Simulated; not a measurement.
# Y2Au: candidate structures, part 4 of 4

2 trial structures of Y2Au are relaxed, then compared.

DFT PBE, scalar-relativistic, plane waves, PAW. The steps go on from the part before.

### 7 Relaxing again on a mesh for the new cell (candidate B)

Contents of input.yaml:

```yaml
crystal:
  lattice:
    - [4.7375313666, 0.0, 0.0]
    - [0.0, 4.7375313666, 0.0]
    - [0.0, 0.0, 7.384022045]
  atoms:
    - { symbol: "Y", position: [0.0, 0.0, 0.0] }
    - { symbol: "Y", position: [0.5, 0.5, 0.0] }
    - { symbol: "Y", position: [0.5, 0.0, 0.6265962717] }
    - { symbol: "Y", position: [0.0, 0.5, 0.3734037283] }
    - { symbol: Au, position: [0.5, 0.0, 0.2444600742] }
    - { symbol: Au, position: [0.0, 0.5, 0.7555399258] }
basis:
  ecutwfc: 420
kpoints:
  mp_grid: { grid: [8, 8, 6] }
hamiltonian:
  xc: pbe
scf:
  occupations: { method: gaussian, width: 0.1 }
output:
  forces: true
  stress: true
  eigenvalues: true
relax:
  adjacent_minimum: "off"
  f_tol: 0.01
  max_steps: 80
  cell: { stress_tol: 0.05 }
```

Launch:

```console
dft run input.yaml --threads 1 --pin off --max-ram 2560MiB --backend cpu --events-out ev --progress --plain --runs-dir out
```

What it wrote:

```text
Warning: RAYON_NUM_THREADS=1 ignored (pool sized by the plan → 1); use --threads N
Engine: dft, aarch64-unknown-linux-gnu
Pseudopotentials: kind: paw
Pseudopotential: Y, paw, valence charge 11, recommended cutoff 420 eV (normal), Y.paw
Pseudopotential: Au, paw, valence charge 19, recommended cutoff 420 eV (normal), Au.paw
Functional definition: PBE
  parameter kappa = 0.804
  parameter beta = 0.06672455060314922
  exchange = pbe_x(kappa = kappa, mu = beta*pi^2/3)
  correlation = pbe_c(beta = beta)
Crystal: 6 atoms, lattice volume = 165.728 Å³
Basis set: ecut = 420 eV, 3241 PW (Γ), exchange–correlation on 64×64×100 points (8 copies of the dense FFT grid, shifted against one another)
Bands: 50, of which v1, the nominal top of the filled ones, is band 41 counted from 1 (40 counted from 0)
Symmetry: 16 space group operations
Space group: P4/nmm (ITA 129), of the structure as read, at distance tolerance 5.5e-5 Å
k-points: 60 of 384
Non-local potential: Y, projectors of the file, l = 0: 3, l = 1: 2, l = 2: 2, l = 3: 1
Non-local potential: Au, projectors of the file, l = 0: 3, l = 1: 2, l = 2: 2, l = 3: 1
PAW form: soft (Blöchl's): semilocal exchange-correlation on the pseudo side does not see the compensation charge
PAW one-centre angular grid: Y, 590 points (default); XC on 64 Gauss nodes
PAW one-centre angular grid: Au, 590 points (default); XC on 64 Gauss nodes
Initial density: superposition of atomic densities (neutral atoms: chi_scale 0, normalization atom), corrected by the library's trained network
Initial wavefunctions: pseudopotential atomic-orbital guess
Functional: x = pbe(κ = 0.804, μ = 0.2195149727645171), c = pbe(β = 0.06672455060314922)
SCF iter   1: F=—  HF=-41696.664070 eV  |F-HF|=—  |Δ(HF+E_count)|=         —  Δρ=2.99e-3  dr2=3.59e-2  ethr=1.77e-3  ⟨swp⟩=5.3  Hψ=9740  notcnv=0
preconditioner: auto → Kerker (q_TF=auto, 2.426 Å⁻¹)  [metal: Δε(μ)=0.012 eV  Ē_g=5.026 eV  σ=0.100 eV  W_gap=0.07  n_scr=36 (ndim 8)  ℏωp=16.8 eV  f_vac=0.000  D(μ)=7.61/eV (n_scr^D=66)]
SCF iter   2: F=—  HF=-41696.667580 eV  |F-HF|=—  |Δ(HF+E_count)|=   3.51e-3  Δρ=1.70e-3  dr2=8.93e-3  ethr=4.38e-5  ⟨swp⟩=2.0  Hψ=4372  notcnv=0  defer=1
SCF iter   3: F=—  HF=-41696.667491 eV  |F-HF|=—  |Δ(HF+E_count)|=   8.83e-5  Δρ=4.00e-4  dr2=2.85e-4  ethr=1.09e-5  ⟨swp⟩=2.0  Hψ=3193  notcnv=0  defer=1
SCF iter   4: F=—  HF=-41696.667543 eV  |F-HF|=—  |Δ(HF+E_count)|=   5.16e-5  Δρ=1.46e-4  dr2=4.00e-5  ethr=3.47e-7  ⟨swp⟩=2.0  Hψ=3911  notcnv=0  defer=1
SCF iter   5: F=—  HF=-41696.667494 eV  |F-HF|=—  |Δ(HF+E_count)|=   4.86e-5  Δρ=5.42e-5  dr2=6.39e-6  ethr=4.88e-8  ⟨swp⟩=2.0  Hψ=3857  notcnv=0  defer=1
SCF iter   6: F=—  HF=-41696.667494 eV  |F-HF|=—  |Δ(HF+E_count)|=   7.70e-7  Δρ=1.30e-5  dr2=3.42e-7  ethr=7.79e-9  ⟨swp⟩=2.0  Hψ=3651  notcnv=0  defer=1
SCF iter   7: F=-41696.667494 eV  HF=-41696.667494 eV  |F-HF|=5.47e-9  |Δ(HF+E_count)|=   3.14e-8  Δρ=3.28e-6  dr2=2.90e-8  ethr=1.22e-10  ⟨swp⟩=9.5  Hψ=11206  notcnv=0
SCF 1 converged in 7 iterations: F = -41696.667494 eV  dr2 = 2.90e-8
relax step   1: F+E_penalty+E_count = -41696.66749358 eV  Δ(F+E_penalty+E_count) = +0.000e0 eV  max|allowed force component| = 1.443e-2 eV/Å  Δτ_max = 0.0000 Å  P = -0.026 GPa  Ω = 165.728 Å³  (7 SCF iters, dr2 threshold 1.00e-7 eV, accepted)
Crystal: 6 atoms, lattice volume = 165.587 Å³
Initial density: handed on by an earlier stage of this run
Initial wavefunctions: those handed on with the density
iter 1 solved again at ethr=6.65e-6 eV; its pass at ethr=3.10e-3 eV (dr2=5.45e-3 eV) is discarded
SCF iter   1: F=—  HF=-41696.668036 eV  |F-HF|=—  |Δ(HF+E_count)|=         —  Δρ=6.61e-4  dr2=5.40e-3  ethr=6.65e-6  ⟨swp⟩=2.1  Hψ=12123  notcnv=0
preconditioner: auto → Kerker (q_TF=auto, 2.427 Å⁻¹)  [metal: Δε(μ)=0.001 eV  Ē_g=5.044 eV  σ=0.100 eV  W_gap=0.00  n_scr=36 (ndim 8)  ℏωp=16.8 eV  f_vac=0.000  D(μ)=7.50/eV (n_scr^D=58)]
SCF iter   2: F=—  HF=-41696.667560 eV  |F-HF|=—  |Δ(HF+E_count)|=   4.76e-4  Δρ=3.25e-4  dr2=1.22e-3  ethr=6.59e-6  ⟨swp⟩=1.2  Hψ=3020  notcnv=0
SCF iter   3: F=—  HF=-41696.667387 eV  |F-HF|=—  |Δ(HF+E_count)|=   1.73e-4  Δρ=1.10e-4  dr2=7.42e-5  ethr=1.49e-6  ⟨swp⟩=1.7  Hψ=3078  notcnv=0
SCF iter   4: F=—  HF=-41696.667330 eV  |F-HF|=—  |Δ(HF+E_count)|=   5.70e-5  Δρ=3.93e-5  dr2=8.68e-6  ethr=9.04e-8  ⟨swp⟩=2.0  Hψ=3933  notcnv=0
SCF iter   5: F=—  HF=-41696.667318 eV  |F-HF|=—  |Δ(HF+E_count)|=   1.22e-5  Δρ=1.62e-5  dr2=6.53e-7  ethr=1.06e-8  ⟨swp⟩=2.0  Hψ=5354  notcnv=0
SCF iter   6: F=—  HF=-41696.667318 eV  |F-HF|=—  |Δ(HF+E_count)|=   9.02e-8  Δρ=4.89e-6  dr2=1.49e-7  ethr=7.96e-10  ⟨swp⟩=2.0  Hψ=4217  notcnv=0
SCF iter   7: F=-41696.667318 eV  HF=-41696.667318 eV  |F-HF|=1.18e-8  |Δ(HF+E_count)|=   1.24e-8  Δρ=1.75e-6  dr2=1.53e-8  ethr=2.77e-11  ⟨swp⟩=3.3  Hψ=9924  notcnv=0
SCF 2 converged in 7 iterations: F = -41696.667318 eV  dr2 = 1.53e-8
relax step   2: F+E_penalty+E_count = -41696.66731776 eV  Δ(F+E_penalty+E_count) = +1.758e-4 eV  max|allowed force component| = 3.865e-2 eV/Å  Δτ_max = 0.0084 Å  P = +0.024 GPa  Ω = 165.587 Å³  energy of the carried Pulay correction = +1.353e-5 eV  (7 SCF iters, dr2 threshold 2.27e-8 eV, rejected (line search))
Crystal: 6 atoms, lattice volume = 165.662 Å³
iter 1 solved again at ethr=3.57e-6 eV; its pass at ethr=3.10e-3 eV (dr2=2.93e-3 eV) is discarded
SCF iter   1: F=—  HF=-41696.667994 eV  |F-HF|=—  |Δ(HF+E_count)|=         —  Δρ=4.86e-4  dr2=2.92e-3  ethr=3.57e-6  ⟨swp⟩=2.8  Hψ=12211  notcnv=0
preconditioner: auto → Kerker (q_TF=auto, 2.427 Å⁻¹)  [metal: Δε(μ)=0.005 eV  Ē_g=5.051 eV  σ=0.100 eV  W_gap=0.03  n_scr=36 (ndim 8)  ℏωp=16.8 eV  f_vac=0.000  D(μ)=7.56/eV (n_scr^D=58)]
SCF iter   2: F=—  HF=-41696.667741 eV  |F-HF|=—  |Δ(HF+E_count)|=   2.53e-4  Δρ=2.37e-4  dr2=6.50e-4  ethr=3.56e-6  ⟨swp⟩=1.2  Hψ=3018  notcnv=0
SCF iter   3: F=—  HF=-41696.667644 eV  |F-HF|=—  |Δ(HF+E_count)|=   9.68e-5  Δρ=6.63e-5  dr2=3.30e-5  ethr=7.92e-7  ⟨swp⟩=1.6  Hψ=3069  notcnv=0
SCF iter   4: F=—  HF=-41696.667584 eV  |F-HF|=—  |Δ(HF+E_count)|=   5.97e-5  Δρ=2.82e-5  dr2=3.86e-6  ethr=4.02e-8  ⟨swp⟩=2.0  Hψ=3926  notcnv=0
SCF iter   5: F=—  HF=-41696.667592 eV  |F-HF|=—  |Δ(HF+E_count)|=   7.95e-6  Δρ=1.13e-5  dr2=2.81e-7  ethr=4.70e-9  ⟨swp⟩=2.0  Hψ=5354  notcnv=0
SCF iter   6: F=—  HF=-41696.667592 eV  |F-HF|=—  |Δ(HF+E_count)|=   3.90e-8  Δρ=3.62e-6  dr2=5.50e-8  ethr=3.43e-10  ⟨swp⟩=2.0  Hψ=4636  notcnv=0
SCF iter   7: F=—  HF=-41696.667592 eV  |F-HF|=—  |Δ(HF+E_count)|=   6.04e-9  Δρ=9.85e-7  dr2=3.24e-9  ethr=6.70e-11  ⟨swp⟩=2.0  Hψ=3298  notcnv=0
SCF iter   8: F=—  HF=-41696.667592 eV  |F-HF|=—  |Δ(HF+E_count)|=  2.91e-10  Δρ=2.80e-7  dr2=2.92e-10  ethr=3.95e-12  ⟨swp⟩=2.0  Hψ=4023  notcnv=0
SCF iter   9: F=-41696.667592 eV  HF=-41696.667592 eV  |F-HF|=5.09e-11  |Δ(HF+E_count)|=  7.28e-12  Δρ=1.22e-7  dr2=5.44e-11  ethr=1.00e-12  ⟨swp⟩=4.0  Hψ=9088  notcnv=0
SCF 3 converged in 9 iterations: F = -41696.667592 eV  dr2 = 5.44e-11
relax step   3: F+E_penalty+E_count = -41696.66759238 eV  Δ(F+E_penalty+E_count) = -9.880e-5 eV  max|allowed force component| = 2.468e-3 eV/Å  Δτ_max = 0.0026 Å  P = +0.004 GPa  Ω = 165.662 Å³  energy of the carried Pulay correction = +6.326e-6 eV  (9 SCF iters, accepted)
Initial wavefunctions: pseudopotential atomic-orbital guess (no wavefunctions were taken with the density)
iter 1 solved again at ethr=3.73e-7 eV; its pass at ethr=3.10e-3 eV (dr2=3.06e-4 eV) is discarded
SCF iter   1: F=—  HF=-41696.667636 eV  |F-HF|=—  |Δ(HF+E_count)|=         —  Δρ=1.73e-6  dr2=2.99e-9  ethr=3.73e-7  ⟨swp⟩=3.1  Hψ=17119  notcnv=0
eigensolver tolerance schedule: the retry pair's looser diagonalisation over-reported the residual by 102333.21 of it (diagonalisation noise at an unbounded share of the residual, at the tolerance the schedule requests for it); recorded, not acted on — ethr = c·dr2/N_el stays at c = 1.0e-1
preconditioner: auto → Kerker (q_TF=auto, 2.427 Å⁻¹)  [metal: Δε(μ)=0.008 eV  Ē_g=5.049 eV  σ=0.100 eV  W_gap=0.04  n_scr=36 (ndim 8)  ℏωp=16.8 eV  f_vac=0.000  D(μ)=7.56/eV (n_scr^D=58)]
SCF iter   2: F=—  HF=-41696.667587 eV  |F-HF|=—  |Δ(HF+E_count)|=   4.94e-5  Δρ=1.01e-6  dr2=8.73e-10  ethr=3.65e-12  ⟨swp⟩=3.7  Hψ=7913  notcnv=0
SCF iter   3: F=—  HF=-41696.667587 eV  |F-HF|=—  |Δ(HF+E_count)|=  8.00e-11  Δρ=6.49e-7  dr2=2.31e-10  ethr=1.06e-12  ⟨swp⟩=1.9  Hψ=3163  notcnv=0
SCF iter   4: F=-41696.667587 eV  HF=-41696.667587 eV  |F-HF|=7.28e-12  |Δ(HF+E_count)|=  1.67e-10  Δρ=7.05e-8  dr2=2.74e-12  ethr=1.00e-12  ⟨swp⟩=4.7  Hψ=11999  notcnv=0
SCF 4 converged in 4 iterations: F = -41696.667587 eV  dr2 = 2.74e-12
relax step   4: F+E_penalty+E_count = -41696.66758685 eV  Δ(F+E_penalty+E_count) = +5.523e-6 eV  max|allowed force component| = 2.468e-3 eV/Å  Δτ_max = 0.0000 Å  P = +0.004 GPa  Ω = 165.662 Å³  stress off target by 1.28e-2 GPa  SCF on the basis re-selected at this cell (its energy is not comparable with the rows above)  (4 SCF iters)
basis re-selected at this cell: Δ(F+E_penalty+E_count) = +5.523e-6 eV, ΔP = +0.000 GPa vs the last step (what re-selecting the basis moved, of the pressure what is left beyond the Pulay correction that the steps carried, after the strain that the cell walked since its last selection, with what the two solves' SCF thresholds leave and, on support functions, any second-order correction that the steps lacked; it is no measure of the basis error at this ecutwfc). This SCF's stress stands 1.28e-2 GPa from its target on what of the cell is left free (relax.cell.stress_tol is 5.00e-2 GPa) and its largest allowed force component is 2.47e-3 eV/Å (relax.f_tol is 1.00e-2 eV/Å): within both
SCF converged after 4 iterations
Free energy (F): -41696.667587 eV
Harris-Foulkes:  -41696.667587 eV  (|F-HF|=7.28e-12)
Internal energy: -41696.629804 eV  (E = F + TS)
E sigma→0 (E₀):  -41696.648695 eV
Entropy (-TS):   -0.037783 eV (-6.297 meV/atom)
Fermi energy:    11.649056 eV
--- Per-component energies (eV) ---
  E_band       = -1169.958268
  E_kinetic    = 2426.780163
  E_local      = -7928.045722  (includes V_loc(G=0)·N_el)
  E_nonlocal   = 339.112425
  E_hartree    = 3136.380031
  E_xc         = -1151.457766
  E_vxc        = -1349.436447  (∫ρ·V_xc dr)
  E_paw        = -30710.559188  (= ΣΔE_a)
  E_vpaw       = -931.131516  (= ΣTr[D̂ρ^β])
  E_aug_tail   = 0.002842  (compensation charges beyond the density's cutoff)
  E_ewald      = -7808.842588
  E_smearing   = -0.037783  (= −TS)
  E_closure    = -0.000000  (closes the sum)
  Σ components = -41696.667587   (vs F -41696.667587, Δ=0.00e0)
--- Forces (eV/Å), atoms counted from 1 ---
  atom   1  Y      0.00000000     0.00000000    -0.00000000
  atom   2  Y      0.00000000     0.00000000     0.00000000
  atom   3  Y      0.00000000     0.00000000    -0.00246836
  atom   4  Y      0.00000000     0.00000000     0.00246836
  atom   5  Au     0.00000000     0.00000000    -0.00057243
  atom   6  Au     0.00000000     0.00000000     0.00057243
  max |Σ_I F_I| component: 3.25e-19 eV/Å
--- Stress (GPa, compression-positive) ---
        0.012197       0.000000       0.000000
        0.000000       0.012197       0.000000
        0.000000       0.000000      -0.012795
  P = ⅓ Tr σ = 0.0039 GPa (0.039 kbar)
--- Band table (eV; the first three rows and the last of 60) ---
  k-point 0: bands = ["-94.4803", "-94.4803", "-45.9231", "-45.9229", "-45.8377", "-45.8377", "-45.8377", "-45.8377", "-31.4256", "-31.4079", "-30.8786", "-30.7792", "-11.4340", "-11.4340", "-11.4182", "-11.4152", "-11.3300", "-11.3300", "-11.1404", "-11.1404", "-10.8768", "-10.7825", "-10.6545", "-10.6545", "5.4269", "6.5374", "6.7388", "6.7965", "6.9164", "6.9414", "6.9414", "6.9812", "6.9812", "7.1282", "7.1683", "7.3978", "9.4301", "10.8332", "11.1519", "11.1519", "11.9020", "12.0045", "13.0178", "13.0881", "13.0881", "13.5728", "13.5728", "13.6054", "13.8253", "14.0102"]
  k-point 1: bands = ["-94.4803", "-94.4803", "-45.9231", "-45.9229", "-45.8377", "-45.8377", "-45.8377", "-45.8377", "-31.4254", "-31.4080", "-30.8786", "-30.7792", "-11.4343", "-11.4317", "-11.4317", "-11.3965", "-11.3341", "-11.3341", "-11.1385", "-11.1385", "-10.8801", "-10.7825", "-10.6545", "-10.6545", "5.5261", "6.5759", "6.7490", "6.8157", "6.9041", "6.9041", "6.9284", "7.0126", "7.0126", "7.1101", "7.1548", "7.2320", "9.4393", "10.6509", "11.2402", "11.2402", "11.9275", "12.0050", "12.8305", "13.1283", "13.1283", "13.3592", "13.3592", "13.6036", "13.8165", "13.9500"]
  k-point 2: bands = ["-94.4803", "-94.4803", "-45.9231", "-45.9229", "-45.8377", "-45.8377", "-45.8377", "-45.8377", "-31.4251", "-31.4083", "-30.8787", "-30.7792", "-11.4457", "-11.4265", "-11.4265", "-11.3795", "-11.3428", "-11.3428", "-11.1349", "-11.1349", "-10.8868", "-10.7825", "-10.6545", "-10.6545", "5.8023", "6.6585", "6.7646", "6.8324", "6.8632", "6.8632", "6.8641", "6.9583", "7.0417", "7.0417", "7.0640", "7.1219", "9.5226", "10.2118", "11.4693", "11.4693", "11.9863", "12.0061", "12.6774", "12.8363", "12.8363", "13.3399", "13.3399", "13.5070", "13.6001", "14.0352"]
  k-point 59: bands = ["-94.4803", "-94.4803", "-45.9230", "-45.9230", "-45.8378", "-45.8378", "-45.8378", "-45.8378", "-31.4156", "-31.4156", "-30.8282", "-30.8282", "-11.4648", "-11.4648", "-11.4493", "-11.4493", "-11.3273", "-11.3273", "-11.1791", "-11.1791", "-10.8291", "-10.8291", "-10.6028", "-10.6028", "6.7848", "6.7848", "6.7990", "6.7990", "6.8690", "6.8690", "6.9776", "6.9776", "7.2535", "7.2535", "7.6922", "7.6922", "9.8973", "9.8973", "11.4162", "11.4162", "11.5219", "11.5219", "12.5637", "12.5637", "12.7185", "12.7185", "12.7186", "12.7186", "14.4042", "14.4042"]
--- Relaxed structure (3 steps of the walk, 2 accepted, 1 SCFs on fresh bases) ---
  F+E_penalty+E_count = -41696.66758685 eV   max|allowed force component| = 2.468e-3 eV/Å   (the final SCF, on the basis selected at the relaxed cell)
  cell:  # Å, volume = 165.6624 Å³
    - [4.73889457658383, -1.0381821101964076e-35, 0.0]
    - [-1.0381821101964076e-35, 4.73889457658383, 0.0]
    - [0.0, 0.0, 7.376830299664907]
  atoms:
    - { symbol: Y, position: [-6.203095345761839e-38, -6.616635035479296e-39, -1.9577445568790134e-20] }
    - { symbol: Y, position: [0.5, 0.5, -1.9577445568790134e-20] }
    - { symbol: Y, position: [0.5, 3.3083175177395196e-39, 0.6269544642032457] }
    - { symbol: Y, position: [7.44371441491417e-39, 0.5, 0.37304553579675426] }
    - { symbol: Au, position: [0.5, 3.3083175177395196e-39, 0.24446765632161602] }
    - { symbol: Au, position: [5.706847718100897e-38, 0.5, 0.7555323436783838] }
```

Run time: 2.3 min. Hardware: 1 thread of Arm Neoverse V1, shared host; peak memory 0.63 GiB.

Relaxation path:

| step | energy from step 1 (eV/cell) | largest force component (eV/Å) | pressure (GPa) | volume (Å³) |
| --- | --- | --- | --- | --- |
| 1 | 0.0000 | 0.0144 | -0.03 | 165.73 |
| 2 | 0.0002 | 0.0387 | 0.02 | 165.59 |
| 3 | -0.0001 | 0.0025 | 0.00 | 165.66 |
| 4 | -0.0001 | 0.0025 | 0.00 | 165.66 |

Step 1 is the start. Step 4 repeats the geometry before it on a plane-wave basis chosen anew for that cell, so its energy need not be comparable with the rows above. Step 2 was tried and not accepted.

|  | before | after | change |
| --- | --- | --- | --- |
| a (Å) | 4.738 | 4.739 | 0.0 % |
| b (Å) | 4.738 | 4.739 | 0.0 % |
| c (Å) | 7.384 | 7.377 | -0.1 % |
| volume (Å³/atom) | 27.62 | 27.61 | 0.0 % |
| shortest distance (Å) | 2.822 | 2.822 | 0.0 % |
| space group (0.01 Å) | P4/nmm | P4/nmm | same |

The run keeps the 16 symmetry operations of the start, so it could not have lowered the symmetry.

### 8 The same system, input altered

Contents of input.yaml:

```yaml
crystal:
  lattice:
    - [4.7388945766, 0.0, 0.0]
    - [0.0, 4.7388945766, 0.0]
    - [0.0, 0.0, 7.3768302997]
  atoms:
    - { symbol: "Y", position: [0.0, 0.0, 0.0] }
    - { symbol: "Y", position: [0.5, 0.5, 0.0] }
    - { symbol: "Y", position: [0.5, 0.0, 0.6269544642] }
    - { symbol: "Y", position: [0.0, 0.5, 0.3730455358] }
    - { symbol: Au, position: [0.5, 0.0, 0.2444676563] }
    - { symbol: Au, position: [0.0, 0.5, 0.7555323437] }
basis:
  ecutwfc: 420
kpoints:
  mp_grid: { grid: [8, 8, 6] }
hamiltonian:
  xc: scan0x
scf:
  occupations: { method: gaussian, width: 0.1 }
  max_iter: 100
output:
  forces: true
  eigenvalues: true
  stress: true
```

Launch:

```console
dft run input.yaml --threads 1 --pin off --max-ram 2560MiB --backend cpu --events-out ev --progress --plain --runs-dir out
```

What it wrote:

```text
Error: YAML parse error: error: line 18 column 7: hamiltonian.xc: unknown variant `scan0x`, expected one of `lda`, `lda-pw`, `pw92`, `pbe`, `pbesol`, `rpbe`, `revpbe`, `blyp`, `pbe0`, `revpbe0`, `b3lyp`, `b3lyp5`, `hse06`, `wpbeh`, `hiss`, `lc_wpbe`, `cam_b3lyp`, `hf`, `r2scan`, `r2scanh`, `r2scan0`, `r2scan50`
  --> <input>:18:7
   |
16 |   mp_grid: { grid: [8, 8, 6] }
17 | hamiltonian:
18 |   xc: scan0x
   |       ^ hamiltonian.xc: unknown variant `scan0x`, expected one of `lda`, `lda-pw`, `pw92`, `pbe`, `pbesol`, `rpbe`, `revpbe`, `blyp`, `pbe0`, `revpbe0`, `b3lyp`, `b3lyp5`, `hse06`, `wpbeh`, `hiss`, `lc_wpbe`, `cam_b3lyp`, `hf`, `r2scan`, `r2scanh`, `r2scan0`, `r2scan50`
19 | scf:
20 |   occupations: { method: gaussian, width: 0.1 }
   |
```

It took 0.02 s on 1 thread of Arm Neoverse V1, shared host; peak memory 0.021 GiB.

### 9 Diagnosis

The program refused the input before any cycle. It says: «line 18 column 7: hamiltonian.xc: unknown variant `scan0x`, expected one of `lda`, `lda-pw`, `pw92`, `pbe`, `pbesol`, `rpbe`, `revpbe`, `blyp`, ...»

The suspect setting: hamiltonian.xc is scan0x. The functional or method isn't one that the program knows by that name.

What to do: set hamiltonian.xc to pbe. Any name on the list would pass the check; a listed functional of a like name need not be the same functional.

### 10 What came out

This closing draws on all 4 parts.

Formation energies count from the elements, computed with the same settings in runs not shown here.

| candidate | start | space group at the end | atoms | volume (Å³/atom) | energy above the lowest (meV/atom) | gap on the mesh (eV) | formation energy (eV/atom) |
| --- | --- | --- | --- | --- | --- | --- | --- |
| A | Cr2B type (I4/mcm, No. 140) | I4/mcm | 6 | 27.29 | 0.0 | 0.00 | -0.565 |
| B | ThAs2 type (P4/nmm, No. 129) | P4/nmm | 6 | 27.61 | 11.8 | 0.00 | -0.553 |

**Reading.** A (I4/mcm) is lowest, 12 meV/atom under B. Other structures, not tried here, may lie lower. With -0.56 eV/atom the lowest lies under the elements, which doesn't yet make it stable against other compounds of them. Spin-orbit coupling is left out for Au.
